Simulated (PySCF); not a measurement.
# C₂H₉AlS: electronic excitations at several levels of theory, part 2 of 2

PySCF 2.14.0. Atoms count from 0.

## (10) TDDFT and polarisability: LC-wPBE/def2-SVPD

Job settings and geometry (Å):

```
{"job": {"kind": "uv", "xc": "LC-wPBE", "basis": "def2-SVPD", "ip": true}, "charge": 0, "multiplicity": 1}
C     -0.433675     1.575861    -0.431436
S     -0.224488     0.343993     0.870695
C     -1.381860    -0.931710     0.332283
Al     1.923697    -0.660927     0.191964
H     -0.222532     1.131445    -1.414613
H     -1.451791     1.987335    -0.395378
H      0.292142     2.374657    -0.228500
H     -1.259820    -1.777685     1.022016
H     -2.410824    -0.552009     0.394349
H     -1.140181    -1.257544    -0.689444
H      2.857180     0.622000     0.417758
H      1.488975    -1.001137    -1.320890
H      1.969023    -1.871077     1.240698
```

With the program's defaults for keys left out, this is: TDDFT LC-wPBE/def2-SVPD, vertical, gas phase, core orbitals frozen in the response.

Log:

```text
coarse grid: 11000 points
cycle   1  E = -721.6095760369  dE = -3.118e-02  |g| = 2.569e-01  |ddm| = 3.613e+00
cycle   2  E = -721.6348053154  dE = -2.523e-02  |g| = 1.268e-01  |ddm| = 5.666e-01
cycle   3  E = -721.6389969572  dE = -4.192e-03  |g| = 3.788e-02  |ddm| = 2.420e-01
cycle   4  E = -721.6395317935  dE = -5.348e-04  |g| = 7.464e-03  |ddm| = 8.674e-02
cycle   5  E = -721.6395547256  dE = -2.293e-05  |g| = 2.202e-03  |ddm| = 2.028e-02
cycle   6  E = -721.6395562361  dE = -1.510e-06  |g| = 4.659e-04  |ddm| = 6.820e-03
final grid: 94400 points
cycle   7  E = -721.7452938167  dE = -2.267e-05  |g| = 4.254e-03  |ddm| = 4.887e-02
cycle   8  E = -721.7452960781  dE = -2.261e-06  |g| = 3.083e-03  |ddm| = 1.078e-02
cycle   9  E = -721.7452983843  dE = -2.306e-06  |g| = 1.805e-04  |ddm| = 4.405e-03
cycle  10  E = -721.7452984057  dE = -2.145e-08  |g| = 7.917e-05  |ddm| = 7.021e-04
cycle  11  E = -721.7452984090  dE = -3.283e-09  |g| = 2.044e-05  |ddm| = 2.894e-04
cycle  12  E = -721.7452984093  dE = -2.682e-10  |g| = 4.473e-06  |ddm| = 1.009e-04
converged SCF energy = -721.7452984093

Static polarisability (au): isotropic 78.787, principal 69.639 81.048 85.674

Singlet excitations
state   eV       nm        f      main configurations
  1   6.7446    183.8   0.00246   H-2->L+2 0.62, H-2->L+7 0.18
  2   7.0265    176.5   0.00181   H->L+1 0.34, H->L+4 0.28, H->L 0.21
  3   7.1320    173.8   0.00093   H-1->L+1 0.33, H-1->L+4 0.29, H-1->L 0.18
  4   7.8062    158.8   0.13631   H-2->L 0.68, H-2->L+1 0.13
  5   8.0113    154.8   0.00223   H->L+2 0.18, H->L+6 0.17, H-1->L+3 0.14
  6   8.0807    153.4   0.02572   H-2->L+3 0.38, H-2->L+5 0.16
  7   8.1380    152.4   0.17734   H->L+1 0.44, H->L 0.14, H->L+4 0.10
  8   8.1638    151.9   0.06510   H-1->L+1 0.36, H->L+2 0.20, H-1->L+3 0.17
  9   8.3623    148.3   0.13873   H-1->L+2 0.23, H->L+2 0.23, H->L+7 0.14
 10   8.3768    148.0   0.11628   H-1->L+2 0.46, H->L+2 0.11, H->L+7 0.09

Triplet excitations (Tamm-Dancoff, eV): 6.1401 6.3809 6.4524 6.9065
Vertical ionisation energy (delta-SCF) = 10.1236 eV
```

Wall time 2.2 min (1 thread of Arm Neoverse V2, shared host); peak memory 0.77 GiB.

Key values: HOMO -10.37 eV, LUMO 1.74 eV; lowest singlet 6.74 eV.

## (11) Ultraviolet spectrum: PBE0/6-31G*

Same as in step 10 but for these lines:

```diff
@@ -1,2 +1,2 @@
-{"job": {"kind": "uv", "xc": "LC-wPBE", "basis": "def2-SVPD", "ip": true}, "charge": 0, "multiplicity": 1}
+{"job": {"kind": "uv", "xc": "PBE0", "basis": "6-31G*"}, "charge": 0, "multiplicity": 1}
 C     -0.433675     1.575861    -0.431436
```

Method: TDDFT PBE0/6-31G*, vertical, gas phase, core orbitals frozen in the response.

Log:

```text
coarse grid: 11000 points
cycle   1  E = -721.8718045388  dE = -9.314e-02  |g| = 2.193e-01  |ddm| = 2.936e+00
cycle   2  E = -721.8812495839  dE = -9.445e-03  |g| = 1.586e-01  |ddm| = 4.373e-01
cycle   3  E = -721.8874054165  dE = -6.156e-03  |g| = 4.346e-02  |ddm| = 1.672e-01
cycle   4  E = -721.8879263392  dE = -5.209e-04  |g| = 7.260e-03  |ddm| = 5.490e-02
cycle   5  E = -721.8879435128  dE = -1.717e-05  |g| = 1.280e-03  |ddm| = 1.230e-02
cycle   6  E = -721.8879440524  dE = -5.396e-07  |g| = 2.323e-04  |ddm| = 2.348e-03
final grid: 94400 points
cycle   7  E = -721.8370877820  dE = -8.978e-06  |g| = 7.563e-03  |ddm| = 1.950e-02
cycle   8  E = -721.8370807532  dE =  7.029e-06  |g| = 9.217e-03  |ddm| = 1.494e-02
cycle   9  E = -721.8371031219  dE = -2.237e-05  |g| = 3.171e-04  |ddm| = 8.380e-03
cycle  10  E = -721.8371031561  dE = -3.422e-08  |g| = 4.575e-05  |ddm| = 5.065e-04
cycle  11  E = -721.8371031567  dE = -5.797e-10  |g| = 1.303e-05  |ddm| = 8.474e-05
converged SCF energy = -721.8371031567

Static polarisability (au): isotropic 65.587, principal 56.022 68.365 72.373

Singlet excitations
state   eV       nm        f      main configurations
  1   6.6184    187.3   0.00142   H->L+1 0.87
  2   6.6240    187.2   0.00391   H-2->L 0.56, H-1->L+1 0.29, H->L+1 0.11
  3   6.7066    184.9   0.00074   H-1->L+1 0.57, H->L 0.25, H-2->L 0.17
  4   6.8962    179.8   0.00840   H->L 0.70, H-2->L 0.19, H-1->L+1 0.10
  5   6.9816    177.6   0.02142   H-1->L 0.92
  6   7.4124    167.3   0.21700   H-2->L+1 0.87
  7   7.8117    158.7   0.00267   H-1->L+2 0.97
  8   7.9106    156.7   0.09611   H->L+2 0.91
  9   8.1093    152.9   0.02601   H-2->L+2 0.97
 10   8.7322    142.0   0.00311   H->L+4 0.54, H-1->L+3 0.33

Triplet excitations (Tamm-Dancoff, eV): 6.0537 6.1840 6.2275 6.6912
```

Wall time 5.8 s (1 thread of Arm Neoverse V2, shared host); peak memory 0.48 GiB.

Key values: HOMO -7.53 eV, LUMO 0.41 eV; lowest singlet 6.62 eV.

## (12) Excited states and response: PBE0/def2-SVP

Same as in step 11 but for these lines:

```diff
@@ -1,2 +1,2 @@
-{"job": {"kind": "uv", "xc": "PBE0", "basis": "6-31G*"}, "charge": 0, "multiplicity": 1}
+{"job": {"kind": "uv", "xc": "PBE0", "basis": "def2-SVP"}, "charge": 0, "multiplicity": 1}
 C     -0.433675     1.575861    -0.431436
```

Level: TDDFT PBE0/def2-SVP, vertical, gas phase, core orbitals frozen in the response.

Log:

```text
coarse grid: 11000 points
cycle   1  E = -721.5181617039  dE = -1.092e-01  |g| = 2.083e-01  |ddm| = 3.223e+00
cycle   2  E = -721.5284847748  dE = -1.032e-02  |g| = 1.403e-01  |ddm| = 4.453e-01
cycle   3  E = -721.5333228558  dE = -4.838e-03  |g| = 4.347e-02  |ddm| = 1.689e-01
cycle   4  E = -721.5338333173  dE = -5.105e-04  |g| = 7.954e-03  |ddm| = 5.443e-02
cycle   5  E = -721.5338528127  dE = -1.950e-05  |g| = 1.725e-03  |ddm| = 1.149e-02
cycle   6  E = -721.5338536639  dE = -8.511e-07  |g| = 3.719e-04  |ddm| = 2.480e-03
final grid: 94400 points
cycle   7  E = -721.6151979456  dE = -1.169e-05  |g| = 7.070e-03  |ddm| = 2.266e-02
cycle   8  E = -721.6151915480  dE =  6.398e-06  |g| = 8.607e-03  |ddm| = 1.426e-02
cycle   9  E = -721.6152109736  dE = -1.943e-05  |g| = 3.221e-04  |ddm| = 8.082e-03
cycle  10  E = -721.6152110077  dE = -3.408e-08  |g| = 3.954e-05  |ddm| = 4.536e-04
cycle  11  E = -721.6152110081  dE = -4.399e-10  |g| = 1.500e-05  |ddm| = 6.770e-05
converged SCF energy = -721.6152110081

Static polarisability (au): isotropic 68.492, principal 57.565 73.508 74.404

Singlet excitations
state   eV       nm        f      main configurations
  1   6.6681    185.9   0.00261   H->L+1 0.97
  2   6.7205    184.5   0.00309   H-1->L+1 0.77, H-2->L 0.20
  3   6.8012    182.3   0.00527   H-2->L 0.45, H->L 0.43, H-1->L+1 0.11
  4   6.9829    177.6   0.00893   H->L 0.56, H-2->L 0.32, H-1->L+1 0.09
  5   7.0720    175.3   0.02636   H-1->L 0.93
  6   7.5023    165.3   0.15200   H-2->L+1 0.86
  7   7.7432    160.1   0.01294   H-1->L+2 0.93
  8   7.8053    158.8   0.07263   H->L+2 0.87
  9   8.0315    154.4   0.00202   H-2->L+2 0.96
 10   8.3215    149.0   0.02441   H->L+3 0.91

Triplet excitations (Tamm-Dancoff, eV): 6.1883 6.2088 6.2430 6.7404
```

Wall time 8.5 s (1 thread of Arm Neoverse V2, shared host); peak memory 0.56 GiB.

Key values: HOMO -7.55 eV, LUMO 0.45 eV; lowest singlet 6.67 eV.

## (13) Run by run: electronic excitations

Excitations and ground-state properties, with basis size and wall time:

```csv
run,lowest singlet (eV),brightest (eV),f,gap (eV),α (Å³),μ (D),functions,time
LDA/def2-SVPD,5.37,6.17,0.099,5.33,12.97,4.60,163,46 s
PBE/def2-SVPD,5.44,6.27,0.070,5.40,12.63,4.63,163,69 s
B3LYP/def2-SVPD,6.28,6.75,0.057,7.13,12.17,4.67,163,1.8 min
PBE0/def2-SVPD,6.41,6.94,0.087,7.55,12.12,4.71,163,84 s
BHandHLYP/def2-SVPD,6.72,7.84,0.118,9.36,11.69,4.73,163,81 s
CAM-B3LYP/def2-SVPD,6.53,7.55,0.119,9.72,11.96,4.70,163,1.8 min
wB97X-D/def2-SVPD,6.58,7.63,0.157,11.12,12.01,4.74,163,98 s
LC-wPBE/def2-SVPD,6.74,8.14,0.177,12.11,11.68,4.76,163,2.2 min
PBE0/6-31G*,6.62,7.41,0.217,7.94,9.72,4.84,82,5.8 s
PBE0/def2-SVP,6.67,7.50,0.152,7.99,10.15,4.90,109,8.5 s
```

## (14) Outcome

This closing draws on all 2 parts.

```
                                quantity                        value
    rotational constants (main isotopes)         5.55, 2.81, 2.23 GHz
          lowest singlet (LDA/def2-SVPD)  5.37 eV (231 nm), f = 0.004
brightest single state of those computed  state 8, 6.17 eV, f = 0.099
                          lowest triplet                      5.30 eV
       vertical ionisation energy (ΔSCF)                      9.50 eV
             range of the lowest singlet              5.37 to 6.74 eV
```

Single values in the summary come from the first run of each kind that ended normally (LDA/def2-SVPD), which need not be the best level. The optimisation took 8 steps and gained 0.267 eV; among the close pairs (by a distance rule), Al3–H10 changed most, from 1.541 to 1.603 Å. The first singlet state (HOMO→LUMO 0.99) lies at 5.37 eV and is weak; of the 10 states computed, the strongest absorption comes from state 8 at 6.17 eV. The lowest triplet lies 0.08 eV below the lowest singlet (triplets in Tamm-Dancoff, singlets in full TDDFT). ΔSCF puts the ionisation energy at 9.50 eV, 3.12 eV above −ε(HOMO). The lowest singlet runs from 5.37 eV (LDA/def2-SVPD) to 6.74 eV (LC-wPBE/def2-SVPD), while the orbital gap spans 5.33 to 12.11 eV. The lowest state need not be the same one in every run. The runs solved for a few states only, so the brightest column depends on that window.
